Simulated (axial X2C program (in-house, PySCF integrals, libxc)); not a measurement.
# FrP⁻: properties at the nuclei

Aim: properties at the nuclei of FrP⁻, with spin–orbit coupling in the Hamiltonian from the start.

The runs use an in-house X2C program for linear molecules on PySCF integrals; two-component X2C with atomic mean-field terms, Fr dyall-acv3z, P dyall-av3z.

All values are calculated.

## (1) Input

Contents of task.json:

```json
{"zs": [87, 15], "q": -1, "bas": ["dyall-acv3z", "dyall-av3z"], "r0": 3.2, "levels": ["PBE0", "HF", "B3LYP", "PBE50", "r2SCAN"], "nst": 3}
```

Keys: zs atomic numbers; q charge; bas basis sets; r0 starting distance in Å; levels methods (HF also brings MP2); nst determinants followed.

The run is started by

```console
> python soeom.py task.json out
```

Nuclei are Gaussian, cores are contracted, and the Gaunt term is on.

## (2) Expectation values, lowest determinant

R = 3.518 Å. State: Ω = 3/2 (excess of +ω over −ω: ω = 3/2).

Output of the PBE0 run:

```text
two-component X2C + atomic mean field  PBE0
basis functions 252  fitting functions 1299  grid points 5087
iter        total energy     max residual
   1     -24622.596091201     7.19e-05
   2     -24622.596091204     7.35e-06
converged
one-electron -33922.74720010  Coulomb 9591.07672783  exact exchange -113.77221062  xc functional -348.43059315  nuclear repulsion 196.29797051  atomic mean-field constant -25.02078567
```

The highest occupied spinor is 71% Fr s, 22% Fr p, 4% P p.

```
 level  Eeff magnitude (GV/cm)  Ws magnitude Fr (kHz)  A∥/gI Fr (MHz)  qzz Fr (a.u.)  A∥/gI P (MHz)  qzz P (a.u.)
  PBE0                    24.8                   21.9             722          -3.08           -115         -2.03
    HF                    20.5                   18.1             493          -3.58           -109         -2.11
 B3LYP                      28                   24.6             838          -3.02          -93.9         -2.03
 PBE50                    24.7                   21.8             757          -3.30           -114         -2.09
r2SCAN                    27.2                   24.2             762          -3.09          -82.5         -2.03
```

Eeff is the effective electric field on the electron dipole moment in this Ω state and Ws the scalar–pseudoscalar constant (defined with the proton number Z and per Ω); A∥ is the parallel hyperfine constant, which follows by multiplying with the nuclear g factor gI = μI/(I μN); qzz is the electric field gradient, eQq0 = 234.96 MHz × Q/barn × qzz. The operators were transformed with the bare-nucleus X2C matrices.

## (3) Expectation values, a higher determinant

R = 3.518 Å. State: Ω = 1/2 (excess of +ω over −ω: 2 × ω = -1/2, ω = 3/2), 0.02 eV above the lowest in the PBE0 search for states (made at or near this distance, with looser thresholds).

Output of the PBE0 run:

```text
two-component X2C + atomic mean field  PBE0
basis functions 252  fitting functions 1299  grid points 5087
iter        total energy     max residual
   1     -24622.595194955     7.57e-05
   2     -24622.595194958     8.30e-06
converged
one-electron -33922.58400873  Coulomb 9590.91548114  exact exchange -113.77272202  xc functional -348.43113020  nuclear repulsion 196.29797051  atomic mean-field constant -25.02078567
```

The highest occupied spinor is 66% Fr s, 24% Fr p, 7% P p.

```
 level  Eeff magnitude (GV/cm)  Ws magnitude Fr (kHz)  A∥/gI Fr (MHz)  qzz Fr (a.u.)  A∥/gI P (MHz)  qzz P (a.u.)
  PBE0                    18.4                   48.7           -3050          -3.23           -387         -2.08
    HF                    12.3                   32.4           -2110          -3.64           -351         -2.12
 B3LYP                    21.9                     58           -3530          -3.18           -336         -2.11
 PBE50                    18.3                   48.3           -2920          -3.41           -378         -2.11
r2SCAN                    21.5                   57.5           -3260          -3.22           -303         -2.08
```

## (4) Expectation values, a higher determinant

R = 3.518 Å. State: Ω = 1/2 (excess of +ω over −ω: ω = 1/2), 0.19 eV above the lowest in the PBE0 search for states (made at or near this distance, with looser thresholds).

Output of the PBE0 run:

```text
two-component X2C + atomic mean field  PBE0
basis functions 252  fitting functions 1299  grid points 5087
iter        total energy     max residual
   1     -24622.589040959     2.30e-05
   2     -24622.589040961     5.38e-06
converged
one-electron -33922.95255651  Coulomb 9591.27536636  exact exchange -113.76733527  xc functional -348.42170038  nuclear repulsion 196.29797051  atomic mean-field constant -25.02078567
```

The highest occupied spinor is 69% Fr s, 19% Fr p, 11% P p.

```
 level  Eeff magnitude (GV/cm)  Ws magnitude Fr (kHz)  A∥/gI Fr (MHz)  qzz Fr (a.u.)  A∥/gI P (MHz)  qzz P (a.u.)
  PBE0                    29.6                   80.1            3870          -1.63            534          0.93
    HF                    30.6                   82.1            2130          -2.33            464          0.91
 B3LYP                    29.2                   78.9            4350          -1.57            494          0.86
 PBE50                    33.1                   89.2            3560          -1.84            534          1.01
r2SCAN                    32.1                     87            3930          -1.61            370          0.75
```

## (5) What came out

| quantity | value |
| --- | --- |
| lowest determinant | Ω = 3/2 (excess of +ω over −ω: ω = 3/2) |
| Eeff magnitude (GV/cm), PBE0 | 24.8 |
| Ws magnitude Fr (kHz), PBE0 | 21.9 |
| A∥/gI Fr (MHz), PBE0 | 722 |
| qzz Fr (a.u.), PBE0 | -3.08 |
| higher determinant | Ω = 1/2 (excess of +ω over −ω: 2 × ω = -1/2, ω = 3/2) |
| Eeff magnitude (GV/cm), PBE0, higher determinant | 18.4 |
| Ws magnitude Fr (kHz), PBE0, higher determinant | 48.7 |
| A∥/gI Fr (MHz), PBE0, higher determinant | -3050 |
| qzz Fr (a.u.), PBE0, higher determinant | -3.23 |
| higher determinant | Ω = 1/2 (excess of +ω over −ω: ω = 1/2) |
| Eeff magnitude (GV/cm), PBE0, higher determinant | 29.6 |
| Ws magnitude Fr (kHz), PBE0, higher determinant | 80.1 |
| A∥/gI Fr (MHz), PBE0, higher determinant | 3870 |
| qzz Fr (a.u.), PBE0, higher determinant | -1.63 |

**Reading.** In the first state, the effective field runs from 20.5 to 28 GV/cm over the mean-field levels. The expectation values come from single determinants, which for open shells can mix terms of unlike spin or miss the lowest Ω, so a determinant need not be a state. Eeff is the effective electric field on the electron dipole moment in this Ω state and Ws the scalar–pseudoscalar constant (defined with the proton number Z and per Ω); A∥ is the parallel hyperfine constant, which follows by multiplying with the nuclear g factor gI = μI/(I μN); qzz is the electric field gradient, eQq0 = 234.96 MHz × Q/barn × qzz. The operators were transformed with the bare-nucleus X2C matrices. A second determinant lies within 0.1 eV of the first, so their order is not settled at this level.

Timing: 3 timed runs behind this (inputs of 2 atoms) needed 19 to 20 s of wall time each, on one thread of Arm Neoverse N1. The hosts were shared with other jobs, which can slow a run.
